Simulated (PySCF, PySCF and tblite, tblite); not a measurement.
# C5H10BClS: a path driven as a shift of bonds, and NMR exchange, part 2 of 2

PySCF and tblite. Atoms count from 0.

### Step 10. Shieldings, saddle of leg 1: BHandHLYP/pcSseg-1

Job settings and geometry (Å):

```
{"job": {"kind": "nmr", "xc": "BHandHLYP", "basis": "pcSseg-1", "pop": false}, "charge": 0, "multiplicity": 1}
C     -0.066919     0.371426     1.368353
C     -1.164924     0.680864     0.471392
C     -2.197770    -0.346409     0.179840
C     -0.866270     1.703032    -0.424385
B      0.598418     0.564369    -0.148215
Cl     2.058994     1.653033    -0.161588
S      0.693541    -0.919975    -1.316778
C      2.288264    -1.615035    -0.774710
H     -0.149907    -0.573032     1.891630
H      0.285359     1.158133     2.023802
H     -2.699290    -0.625017     1.105167
H     -2.928331     0.017292    -0.537581
H     -1.727622    -1.241263    -0.229515
H     -0.414065     2.624056    -0.094058
H     -1.474834     1.806839    -1.311339
H      2.497571    -2.458435    -1.423441
H      3.059568    -0.858097    -0.876352
H      2.208216    -1.941781     0.257779
```

Output:

```text
coarse grid: 15968 points
cycle   1  E = -1079.4983022699  dE =  1.249e+00  |g| = 4.045e-01  |ddm| = 3.773e+00
cycle   2  E = -1079.5309255418  dE = -3.262e-02  |g| = 3.016e-01  |ddm| = 8.839e-01
cycle   3  E = -1079.5516581844  dE = -2.073e-02  |g| = 5.927e-02  |ddm| = 3.817e-01
cycle   4  E = -1079.5524439020  dE = -7.857e-04  |g| = 2.712e-02  |ddm| = 9.324e-02
cycle   5  E = -1079.5526382081  dE = -1.943e-04  |g| = 4.073e-03  |ddm| = 3.423e-02
cycle   6  E = -1079.5526425814  dE = -4.373e-06  |g| = 1.568e-03  |ddm| = 6.270e-03
final grid: 144464 points
cycle   7  E = -1079.5886782556  dE = -2.199e-05  |g| = 3.751e-03  |ddm| = 1.790e-02
cycle   8  E = -1079.5886788884  dE = -6.327e-07  |g| = 3.421e-03  |ddm| = 6.739e-03
cycle   9  E = -1079.5886818086  dE = -2.920e-06  |g| = 3.781e-04  |ddm| = 3.496e-03
cycle  10  E = -1079.5886818404  dE = -3.177e-08  |g| = 1.332e-04  |ddm| = 4.774e-04
cycle  11  E = -1079.5886818453  dE = -4.912e-09  |g| = 1.898e-05  |ddm| = 1.582e-04
cycle  12  E = -1079.5886818454  dE = -1.082e-10  |g| = 6.201e-06  |ddm| = 3.271e-05
converged SCF energy = -1079.5886818454

GIAO shielding tensors (ppm)
atom      isotropic    diamagn.    paramagn.     s11        s22        s33       span
  0 C      133.047     256.307    -123.260    105.618    128.391    165.130     59.512
  1 C      -11.682     260.842    -272.523   -122.428    -85.757    173.140    295.568
  2 C      154.997     248.759     -93.761    137.415    139.296    188.281     50.866
  3 C       85.032     257.398    -172.366      9.101     89.533    156.463    147.362
  4 B      118.610     185.606     -66.996     90.631    100.464    164.735     74.104
  5 Cl     956.078    1149.515    -193.438    812.800    942.293   1113.140    300.340
  6 S      670.906    1059.336    -388.431    567.728    654.537    790.452    222.724
  7 C      169.689     249.401     -79.712    158.293    163.461    187.314     29.021
  8 H       29.337      33.580      -4.243     26.873     27.655     33.483      6.610
  9 H       29.092      31.704      -2.612     24.462     27.673     35.140     10.678
 10 H       29.781      28.565       1.216     25.293     27.785     36.265     10.972
 11 H       29.815      29.657       0.157     25.453     28.173     35.818     10.365
 12 H       28.380      30.232      -1.852     22.717     30.229     32.196      9.479
 13 H       26.921      31.890      -4.969     21.894     26.207     32.661     10.768
 14 H       27.441      32.596      -5.155     24.437     26.279     31.607      7.170
 15 H       30.085      29.275       0.809     24.272     26.780     39.203     14.931
 16 H       29.416      30.257      -0.842     22.979     29.791     35.478     12.498
 17 H       30.232      31.014      -0.782     24.458     28.403     37.833     13.375
```

Run time: 59 s. Hardware: 1 thread of Arm Neoverse N1, shared host; peak memory 0.86 GiB.

In short: HOMO -7.14 eV, LUMO -0.54 eV; dipole 3.93 D.

Orbitals, density, ELF and potential are computed afterwards from the orbital file.

Frontier orbitals at BHandHLYP/pcSseg-1, with the share of their density that lies nearest to each atom:

```tsv
orbital	energy (eV)	lies on
HOMO	-7.14	S6 73 %
LUMO	-0.54	C1 40 %; C3 12 %; B4 8 %
```

ELF in a plane through or near 7 of the atoms.

Values, 10 rows by 14 columns:
```
0.00 0.00 0.00 0.00 0.00 0.00 0.00 0.00 0.00 0.00 0.00 0.00 0.00 0.00
0.00 0.00 0.00 0.00 0.05 0.26 0.45 0.12 0.00 0.00 0.00 0.00 0.00 0.00
0.00 0.00 0.00 0.04 0.57 0.76 0.87 0.22 0.66 0.91 0.01 0.00 0.00 0.00
0.00 0.00 0.00 0.01 0.60 0.65 0.67 0.12 0.94 0.85 0.11 0.00 0.00 0.00
0.00 0.00 0.58 1.00 0.46 0.12 0.11 0.31 0.82 0.90 0.28 0.01 0.00 0.00
0.00 0.00 0.10 0.51 0.29 0.51 0.77 0.13 0.61 0.76 0.08 0.01 0.00 0.00
0.00 0.00 0.63 0.82 0.39 0.52 0.85 0.17 0.84 0.55 0.48 0.04 0.00 0.00
0.00 0.00 0.05 0.14 0.02 0.16 0.30 0.62 0.97 0.30 0.14 0.01 0.00 0.00
0.00 0.00 0.00 0.00 0.00 0.00 0.00 0.00 0.05 0.01 0.00 0.00 0.00 0.00
0.00 0.00 0.00 0.00 0.00 0.00 0.00 0.00 0.00 0.00 0.00 0.00 0.00 0.00
```
The map spans 12.2 Å across and 9.9 Å up, centred on the molecule. Atoms in the plane (x, y in Å): C2 (1.8, -1.3), B4 (-0.3, 0.8), Cl5 (-1.2, 2.4), C7 (-2.9, -0.5), H12 (1.0, -1.9), H13 (1.4, 2.2), H16 (-3.2, 0.5).

On the surface of density 0.002 e/bohr³ the electrostatic potential runs from -1.39 V near S6 to 1.18 V near H10.

### Step 11. The path in numbers

Job settings and geometry (Å):

```
{"job": {"smiles": "C=C(C)CB(Cl)SC", "charge": 0, "mult": 1, "motion": "shift", "what": "1,3-shift of an allyl metalloid", "atoms": [4, 3, 0], "drives": [{"terms": [["d", [4, 3], 1], ["d", [4, 0], -1]], "neg": true, "n": 14}], "study": "path", "level": {"kind": "nmr", "xc": "BHandHLYP", "basis": "pcSseg-1"}, "fields": [250, 270, 400], "first": 3, "seed": 536, "refine": {"xc": "PBE0", "basis": "def2-SVP"}, "kind": "path"}, "charge": 0, "multiplicity": 1}
C     -1.149902     1.053436     2.153379
C     -1.246400     0.672451     0.889886
C     -2.163515    -0.419877     0.436580
C     -0.410148     1.306419    -0.204598
B      0.927097     0.458723    -0.377371
Cl     2.317248     0.840967     0.574327
S      0.940264    -0.935084    -1.494083
C      2.610651    -1.642182    -1.294181
H     -1.739060     0.595509     2.929559
H     -0.483930     1.840892     2.463156
H     -2.614944    -0.929308     1.283578
H     -2.957812    -0.004337    -0.183287
H     -1.618906    -1.143100    -0.168938
H     -0.191028     2.338928     0.071300
H     -0.997096     1.318112    -1.124334
H      2.660204    -2.515554    -1.935402
H      3.348496    -0.906337    -1.596822
H      2.760021    -1.923340    -0.256876
```

Output:

```text
stationary points (kcal/mol above the start)
  n  kind          group   xTB      DFT    lowest mode
  0  minimum      C1       0.00     0.00      20.8
  1  saddle       C1      23.23    31.18    -213.3
  2  minimum      C1      -0.00     0.00      20.0

GFN2-xTB energies: T/K, barrier G, reaction G (kcal/mol), k forward, k back (1/s)
 150.00    22.37    -0.01   1.61e-20   1.54e-20
 200.00    22.50    -0.01   2.18e-12    2.1e-12
 250.00    22.62    -0.02   1.74e-07   1.68e-07
 298.15    22.74    -0.02   0.000264   0.000256
 350.00    22.87    -0.02     0.0762     0.0738
 400.00    22.99    -0.02       4.56       4.42
 500.00    23.23    -0.03   1.46e+03   1.42e+03

BHandHLYP/pcSseg-1 + D3(BJ) energies: T/K, barrier G, reaction G (kcal/mol), k forward, k back (1/s)
 150.00    30.31    -0.01   4.29e-32   4.14e-32
 200.00    30.44    -0.01   4.54e-21    4.4e-21
 250.00    30.57    -0.02   1.97e-14   1.92e-14
 298.15    30.69    -0.02   3.97e-10   3.86e-10
 350.00    30.82    -0.02   8.35e-07   8.11e-07
 400.00    30.94    -0.02   0.000208   0.000203
 500.00    31.17    -0.03      0.493      0.479
```

Barriers by level (kcal/mol; entropies in cal/(mol K)). Zero-point and thermal terms come from xTB in every row. ΔG‡ leaves symmetry out; the rate counts equivalent paths (a factor of 2); effective ΔG‡, where given, is the barrier that would give that rate by Eyring's equation alone:

```tsv
level	ΔE‡	with zero-point	ΔH‡	ΔS‡	ΔG‡ (298 K)	ΔE of reaction	k at 298 K (1/s)	effective ΔG‡
GFN2-xTB	23.23	22.03	21.64	-3.7	22.74	0.00	0.00026	22.33
BHandHLYP/pcSseg-1 + D3(BJ)	31.18	29.98	29.58	-3.7	30.69	0.00	4e-10	30.28
```

Sites that the driver pairs across this motion, and where their lines would merge (no couplings; faster rotations or exchange between molecules can average them sooner):

```tsv
nucleus	sites: shielding (ppm)	proton frequency (MHz)	spread (Hz)	coalescence (K)	lines at 298 K
13C	C0: 67.2; C3: 147.9	250	5070	735	2
13C	C0: 67.2; C3: 147.9	270	5476	738	2
13C	C0: 67.2; C3: 147.9	400	8112	751	2
1H	H8: 26.84; H14: 29.98	250	785	676	2
1H	H8: 26.84; H14: 29.98	270	848	678	2
1H	H8: 26.84; H14: 29.98	400	1256	690	2
1H	H9: 26.80; H13: 29.50	250	676	672	2
1H	H9: 26.80; H13: 29.50	270	730	674	2
1H	H9: 26.80; H13: 29.50	400	1082	686	2
```

### Step 12. Summary of results

This closing draws on all 2 parts.

```
                               quantity                               value
  barrier (BHandHLYP/pcSseg-1 + D3(BJ))  ΔE‡ 31.2, ΔG‡(298 K) 30.7 kcal/mol
                     barrier (GFN2-xTB)                   ΔE‡ 23.2 kcal/mol
                          rate at 298 K                           4e-10 s⁻¹
                        end of the path   the start, renumbered or mirrored
                  coalescence of 13C C0                    751 K at 400 MHz
stages that failed or stayed incomplete                                   2
```

In words: DFT puts the top 31.2 kcal/mol above the start (xTB: 23.2); the rate from the DFT barrier is 4e-10 s⁻¹ at 298 K. An error of 1.4 kcal/mol changes that rate tenfold. The 13C lines of C0 and its partners, 8112 Hz apart at 400 MHz, merge at 751 K, so by this path alone the exchange at 298 K is slow for them; other paths were not followed. The DFT refinement failed, so xTB geometries stand.
